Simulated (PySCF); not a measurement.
# C2H8Si2: core binding energies at several levels of theory, part 2 of 2

PySCF 2.14.0. Atoms count from 0. The steps go on from the part before.

### Step 8. Core holes by ΔSCF: SCAN, X2C

What the job is given:

```
{"job": {"kind": "xps", "basis": "pcX-1"}, "charge": 0, "multiplicity": 1}
Si     1.701820    -0.467757    -0.351186
C      0.607490     0.997947     0.058379
C     -0.730395     0.982560     0.203174
Si    -1.893448    -0.490131     0.012491
H      2.671194    -0.712782     0.760316
H      2.485480    -0.199059    -1.596199
H      0.868080    -1.691419    -0.548308
H      1.123699     1.959017     0.204434
H     -1.218093     1.934500     0.460618
H     -3.293417     0.004325     0.179301
H     -1.632350    -1.534169     1.050847
H     -1.766523    -1.121052    -1.336140
```

With the program's defaults for keys left out, this is: delta-SCF UKS SCAN, pcX-1 on the ionised atom, pcseg-1 elsewhere, spin-free X2C.

The program printed:

```text
ground state, core basis on atom 0 (Si), 126 functions
  cycle   1  E = -661.06685048  |g| = 3.55e-01
  cycle   2  E = -661.03242539  |g| = 4.81e-01
  cycle   3  E = -661.10274002  |g| = 3.81e-02
  cycle   4  E = -661.10333911  |g| = 9.24e-03
  cycle   5  E = -661.10337141  |g| = 2.98e-03
  cycle   6  E = -661.10337302  |g| = 1.99e-03
  cycle   7  E = -661.10337322  |g| = 6.24e-04
  cycle   8  E = -661.10337466  |g| = 6.66e-05
  E(ground) = -661.12733694 Eh
hole in Si 1s of atom 0
  cycle   1  E = -592.17722856  |g| = 4.35e+00
  cycle   2  E = -592.34060730  |g| = 2.06e+00
  cycle   3  E = -592.82565598  |g| = 8.01e-01
  cycle   4  E = -593.08383381  |g| = 4.93e-01
  cycle   5  E = -593.22171337  |g| = 1.53e-01
  cycle   6  E = -593.23437939  |g| = 4.00e-02
  cycle   7  E = -593.23508742  |g| = 1.98e-02
  cycle   8  E = -593.23533913  |g| = 3.57e-03
  cycle   9  E = -593.23534432  |g| = 1.10e-03
  cycle  10  E = -593.23534718  |g| = 3.11e-04
  E(ion) = -593.26771769 Eh   <S^2> = 0.7523   hole on atom = 1.000   binding energy = 1846.554 eV
hole in Si 2p of atom 0
  cycle   1  E = -656.83261324  |g| = 1.23e+00
  cycle   2  E = -656.71916705  |g| = 1.05e+00
  cycle   3  E = -657.06674855  |g| = 3.72e-01
  cycle   4  E = -657.13481145  |g| = 1.90e-01
  cycle   5  E = -657.15390780  |g| = 4.98e-02
  cycle   6  E = -657.15519917  |g| = 2.00e-02
  cycle   7  E = -657.15544598  |g| = 4.22e-03
  cycle   8  E = -657.15545664  |g| = 9.70e-04
  cycle   9  E = -657.15545713  |g| = 3.55e-04
  E(ion) = -657.19122262 Eh   <S^2> = 0.7521   hole on atom = 1.002   binding energy = 107.107 eV
  2p3/2 = 106.892 eV   2p1/2 = 107.512 eV
ground state, core basis on atom 1 (C), 114 functions
  cycle   1  E = -661.00552652  |g| = 4.88e-02
  cycle   2  E = -661.00495685  |g| = 6.71e-02
  cycle   3  E = -661.00602105  |g| = 2.13e-02
  cycle   4  E = -661.00615578  |g| = 4.99e-03
  cycle   5  E = -661.00616427  |g| = 1.91e-03
  cycle   6  E = -661.00616649  |g| = 1.49e-04
  E(ground) = -661.07213862 Eh
hole in C 1s of atom 1
  cycle   1  E = -649.75230121  |g| = 1.51e+00
  cycle   2  E = -648.43749612  |g| = 2.05e+00
  cycle   3  E = -650.23731709  |g| = 4.13e-01
  cycle   4  E = -650.31525434  |g| = 1.96e-01
  cycle   5  E = -650.33325504  |g| = 1.32e-01
  cycle   6  E = -650.34256133  |g| = 1.37e-02
  cycle   7  E = -650.34274380  |g| = 5.04e-03
  cycle   8  E = -650.34279444  |g| = 2.96e-03
  cycle   9  E = -650.34282303  |g| = 1.50e-03
  cycle  10  E = -650.34282900  |g| = 6.90e-04
  cycle  11  E = -650.34282960  |g| = 2.91e-04
  E(ion) = -650.40739375 Eh   <S^2> = 0.8005   hole on atom = 1.000   binding energy = 290.202 eV
```

Wall time 14 s (1 thread of Arm Neoverse V1, shared host); peak memory 0.52 GiB.

The holes in one table. −ε is the ground-state orbital energy:

```csv
hole,stands for,environment,ΔSCF (eV; 2p as the shell's mean),−ε (eV),⟨S²⟩
Si1s on Si0,"Si0, Si3","silicon bonded to C, 3 H",1846.55,1793.4,0.752
Si2p on Si0,"Si0, Si3","silicon bonded to C, 3 H",107.10,96.3,0.752
C1s on C1,"C1, C2",alkene CH,290.20,273.9,0.800
```

Each hole run stands for the others of its class of like atoms.

With the spin-orbit splitting: Si0 2p3/2 106.89, 2p1/2 107.51 eV. The table gives each 2p level as the mean over the whole 2p shell (two parts 2p3/2, one part 2p1/2), which differs a little from the single hole in the log.

### Step 9. Core-electron binding energies: SCAN, X2C

Settings changed since step 8:

```diff
@@ -1,2 +1,2 @@
-{"job": {"kind": "xps", "basis": "pcX-1"}, "charge": 0, "multiplicity": 1}
+{"job": {"kind": "xps", "basis": "def2-TZVP"}, "charge": 0, "multiplicity": 1}
 Si     1.701820    -0.467757    -0.351186
```

Level: delta-SCF UKS SCAN, def2-TZVP on the ionised atom, pcseg-1 elsewhere, spin-free X2C.

The program printed:

```text
ground state, core basis on atom 0 (Si), 123 functions
  cycle   1  E = -661.01257931  |g| = 3.56e-01
  cycle   2  E = -660.97721892  |g| = 4.85e-01
  cycle   3  E = -661.04859676  |g| = 4.14e-02
  cycle   4  E = -661.04927531  |g| = 1.17e-02
  cycle   5  E = -661.04929432  |g| = 1.00e-02
  cycle   6  E = -661.04932067  |g| = 2.01e-03
  cycle   7  E = -661.04932018  |g| = 3.92e-04
  E(ground) = -661.07415785 Eh
hole in Si 1s of atom 0
  cycle   1  E = -592.10370710  |g| = 2.95e+00
  cycle   2  E = -592.13312837  |g| = 1.69e+00
  cycle   3  E = -592.66020173  |g| = 7.40e-01
  cycle   4  E = -592.95192277  |g| = 3.88e-01
  cycle   5  E = -593.03061619  |g| = 1.38e-01
  cycle   6  E = -593.04136529  |g| = 3.57e-02
  cycle   7  E = -593.04211456  |g| = 1.05e-02
  cycle   8  E = -593.04218135  |g| = 2.59e-03
  cycle   9  E = -593.04218505  |g| = 1.18e-03
  cycle  10  E = -593.04218753  |g| = 3.13e-04
  E(ion) = -593.07505667 Eh   <S^2> = 0.7522   hole on atom = 1.000   binding energy = 1850.350 eV
hole in Si 2p of atom 0
  cycle   1  E = -656.77755468  |g| = 1.18e+00
  cycle   2  E = -656.61892038  |g| = 1.01e+00
  cycle   3  E = -656.98122343  |g| = 4.20e-01
  cycle   4  E = -657.07545601  |g| = 1.92e-01
  cycle   5  E = -657.09476003  |g| = 5.26e-02
  cycle   6  E = -657.09612673  |g| = 2.33e-02
  cycle   7  E = -657.09646941  |g| = 4.11e-03
  cycle   8  E = -657.09647815  |g| = 1.22e-03
  cycle   9  E = -657.09647978  |g| = 3.07e-04
  E(ion) = -657.13418827 Eh   <S^2> = 0.7519   hole on atom = 1.003   binding energy = 107.212 eV
  2p3/2 = 107.000 eV   2p1/2 = 107.610 eV
ground state, core basis on atom 1 (C), 121 functions
  cycle   1  E = -661.02562614  |g| = 2.62e-02
  cycle   2  E = -661.02538626  |g| = 3.97e-02
  cycle   3  E = -661.02577055  |g| = 1.19e-02
  cycle   4  E = -661.02581523  |g| = 2.21e-03
  cycle   5  E = -661.02581721  |g| = 4.87e-04
  E(ground) = -661.09213238 Eh
hole in C 1s of atom 1
  cycle   1  E = -649.77064779  |g| = 1.47e+00
  cycle   2  E = -648.45618312  |g| = 1.92e+00
  cycle   3  E = -650.20374666  |g| = 4.75e-01
  cycle   4  E = -650.32804273  |g| = 1.63e-01
  cycle   5  E = -650.33720461  |g| = 1.34e-01
  cycle   6  E = -650.34694429  |g| = 1.15e-02
  cycle   7  E = -650.34708431  |g| = 5.31e-03
  cycle   8  E = -650.34714341  |g| = 3.12e-03
  cycle   9  E = -650.34717357  |g| = 1.91e-03
  cycle  10  E = -650.34718200  |g| = 9.11e-04
  cycle  11  E = -650.34718571  |g| = 3.74e-04
  E(ion) = -650.41181240 Eh   <S^2> = 0.7995   hole on atom = 1.000   binding energy = 290.626 eV
```

It took 15 s on 1 thread of Arm Neoverse V1, shared host; peak memory 0.52 GiB.

Binding energies by hole, beside the orbital energy of the ground state; the difference holds orbital relaxation and, for a density functional, its self-interaction error:

```
       hole  stands for               environment  ΔSCF (eV; 2p as the shell's mean)  −ε (eV)   ⟨S²⟩
Si1s on Si0    Si0, Si3  silicon bonded to C, 3 H                            1850.35   1794.3  0.752
Si2p on Si0    Si0, Si3  silicon bonded to C, 3 H                             107.20     96.3  0.752
  C1s on C1      C1, C2                 alkene CH                             290.63    273.9  0.799
```

Each hole run stands for the others of its class of like atoms.

With the spin-orbit splitting: Si0 2p3/2 107.00, 2p1/2 107.61 eV. The table gives each 2p level as the mean over the whole 2p shell (two parts 2p3/2, one part 2p1/2), which differs a little from the single hole in the log.

### Step 10. Core holes by ΔSCF: SCAN, non-relativistic

Settings changed since step 9:

```diff
@@ -1,2 +1,2 @@
-{"job": {"kind": "xps", "basis": "def2-TZVP"}, "charge": 0, "multiplicity": 1}
+{"job": {"kind": "xps", "x2c": false}, "charge": 0, "multiplicity": 1}
 Si     1.701820    -0.467757    -0.351186
```

With the program's defaults for keys left out, this is: delta-SCF UKS SCAN, pcX-2 on the ionised atom, pcseg-1 elsewhere, non-relativistic.

The program printed:

```text
ground state, core basis on atom 0 (Si), 146 functions
  cycle   1  E = -659.89398160  |g| = 4.55e-01
  cycle   2  E = -659.85976093  |g| = 4.87e-01
  cycle   3  E = -659.92726420  |g| = 1.04e-01
  cycle   4  E = -659.93079199  |g| = 1.91e-02
  cycle   5  E = -659.93088816  |g| = 7.45e-03
  cycle   6  E = -659.93090029  |g| = 3.74e-03
  cycle   7  E = -659.93090614  |g| = 6.32e-04
  cycle   8  E = -659.93090412  |g| = 1.21e-04
  E(ground) = -659.95649664 Eh
hole in Si 1s of atom 0
  cycle   1  E = -591.17315159  |g| = 4.32e+00
  cycle   2  E = -591.23694198  |g| = 2.12e+00
  cycle   3  E = -591.75116788  |g| = 8.58e-01
  cycle   4  E = -592.06306748  |g| = 5.13e-01
  cycle   5  E = -592.20949053  |g| = 1.73e-01
  cycle   6  E = -592.22538732  |g| = 4.47e-02
  cycle   7  E = -592.22621105  |g| = 2.36e-02
  cycle   8  E = -592.22656521  |g| = 4.31e-03
  cycle   9  E = -592.22657463  |g| = 1.38e-03
  cycle  10  E = -592.22657663  |g| = 3.63e-04
  E(ion) = -592.25904541 Eh   <S^2> = 0.7524   hole on atom = 1.000   binding energy = 1842.141 eV
hole in Si 2p of atom 0
  cycle   1  E = -655.66302124  |g| = 1.23e+00
  cycle   2  E = -655.50841936  |g| = 1.09e+00
  cycle   3  E = -655.88781197  |g| = 3.95e-01
  cycle   4  E = -655.96390081  |g| = 2.03e-01
  cycle   5  E = -655.98543573  |g| = 5.67e-02
  cycle   6  E = -655.98703788  |g| = 2.40e-02
  cycle   7  E = -655.98738559  |g| = 5.15e-03
  cycle   8  E = -655.98740100  |g| = 1.15e-03
  cycle   9  E = -655.98740074  |g| = 3.96e-04
  E(ion) = -656.02449276 Eh   <S^2> = 0.7521   hole on atom = 1.002   binding energy = 106.995 eV
  2p3/2 = 106.781 eV   2p1/2 = 107.397 eV
ground state, core basis on atom 1 (C), 135 functions
  cycle   1  E = -659.89603069  |g| = 4.48e-02
  cycle   2  E = -659.89583067  |g| = 3.82e-02
  cycle   3  E = -659.89597653  |g| = 2.95e-02
  cycle   4  E = -659.89620772  |g| = 6.32e-03
  cycle   5  E = -659.89622483  |g| = 5.93e-04
  cycle   6  E = -659.89622117  |g| = 1.98e-04
  E(ground) = -659.96240992 Eh
hole in C 1s of atom 1
  cycle   1  E = -648.64298717  |g| = 1.51e+00
  cycle   2  E = -647.27756977  |g| = 2.09e+00
  cycle   3  E = -649.13433033  |g| = 4.03e-01
  cycle   4  E = -649.20408763  |g| = 2.17e-01
  cycle   5  E = -649.22711764  |g| = 1.36e-01
  cycle   6  E = -649.23670389  |g| = 1.55e-02
  cycle   7  E = -649.23692672  |g| = 5.95e-03
  cycle   8  E = -649.23698429  |g| = 3.50e-03
  cycle   9  E = -649.23702398  |g| = 1.89e-03
  cycle  10  E = -649.23703333  |g| = 9.34e-04
  cycle  11  E = -649.23703482  |g| = 3.99e-04
  E(ion) = -649.30181170 Eh   <S^2> = 0.8050   hole on atom = 1.000   binding energy = 290.090 eV
```

Run time: 16 s. Hardware: 1 thread of Arm Neoverse V1, shared host; peak memory 0.52 GiB.

The holes in one table. −ε is the ground-state orbital energy:

```
       hole  stands for               environment  ΔSCF (eV; 2p as the shell's mean)  −ε (eV)   ⟨S²⟩
Si1s on Si0    Si0, Si3  silicon bonded to C, 3 H                            1842.14   1789.2  0.752
Si2p on Si0    Si0, Si3  silicon bonded to C, 3 H                             106.99     96.2  0.752
  C1s on C1      C1, C2                 alkene CH                             290.09    273.9  0.805
```

Each hole run stands for the others of its class of like atoms.

With the spin-orbit splitting: Si0 2p3/2 106.78, 2p1/2 107.40 eV. The table gives each 2p level as the mean over the whole 2p shell (two parts 2p3/2, one part 2p1/2), which differs a little from the single hole in the log.

### Step 11. What came out

What follows sums up all 2 parts.

```
                                           quantity                 value
                                        point group                    C1
               rotational constants (main isotopes)  8.61, 2.17, 1.80 GHz
                  Si1s binding energies, SCAN/pcX-2        Si0 1846.49 eV
                  Si2p binding energies, SCAN/pcX-2         Si0 106.94 eV
                   C1s binding energies, SCAN/pcX-2          C1 290.19 eV
                 Si1s binding energies, B3LYP/pcX-2        Si0 1845.17 eV
                 Si2p binding energies, B3LYP/pcX-2         Si0 106.95 eV
                  C1s binding energies, B3LYP/pcX-2          C1 290.26 eV
                  Si1s binding energies, PBE0/pcX-2        Si0 1844.30 eV
                  Si2p binding energies, PBE0/pcX-2         Si0 106.60 eV
                   C1s binding energies, PBE0/pcX-2          C1 289.78 eV
                   Si1s binding energies, PBE/pcX-2        Si0 1843.16 eV
                   Si2p binding energies, PBE/pcX-2         Si0 106.28 eV
                    C1s binding energies, PBE/pcX-2          C1 289.41 eV
                    Si1s binding energies, HF/pcX-2        Si0 1847.41 eV
                    Si2p binding energies, HF/pcX-2         Si0 106.41 eV
                  Si1s binding energies, SCAN/pcX-1        Si0 1846.55 eV
                  Si2p binding energies, SCAN/pcX-1         Si0 107.10 eV
                   C1s binding energies, SCAN/pcX-1          C1 290.20 eV
              Si1s binding energies, SCAN/def2-TZVP        Si0 1850.35 eV
              Si2p binding energies, SCAN/def2-TZVP         Si0 107.20 eV
               C1s binding energies, SCAN/def2-TZVP          C1 290.63 eV
Si1s binding energies, SCAN/pcX-2, non-relativistic        Si0 1842.14 eV
Si2p binding energies, SCAN/pcX-2, non-relativistic         Si0 106.99 eV
 C1s binding energies, SCAN/pcX-2, non-relativistic          C1 290.09 eV
```

**Reading.** Single values in the summary come from the first run of each kind that ended normally (SCAN/pcX-2), which need not be the best level. Over 5 steps the energy fell by 0.127 eV; of the close pairs, Si0–H4 changed most, 1.439 to 1.495 Å.
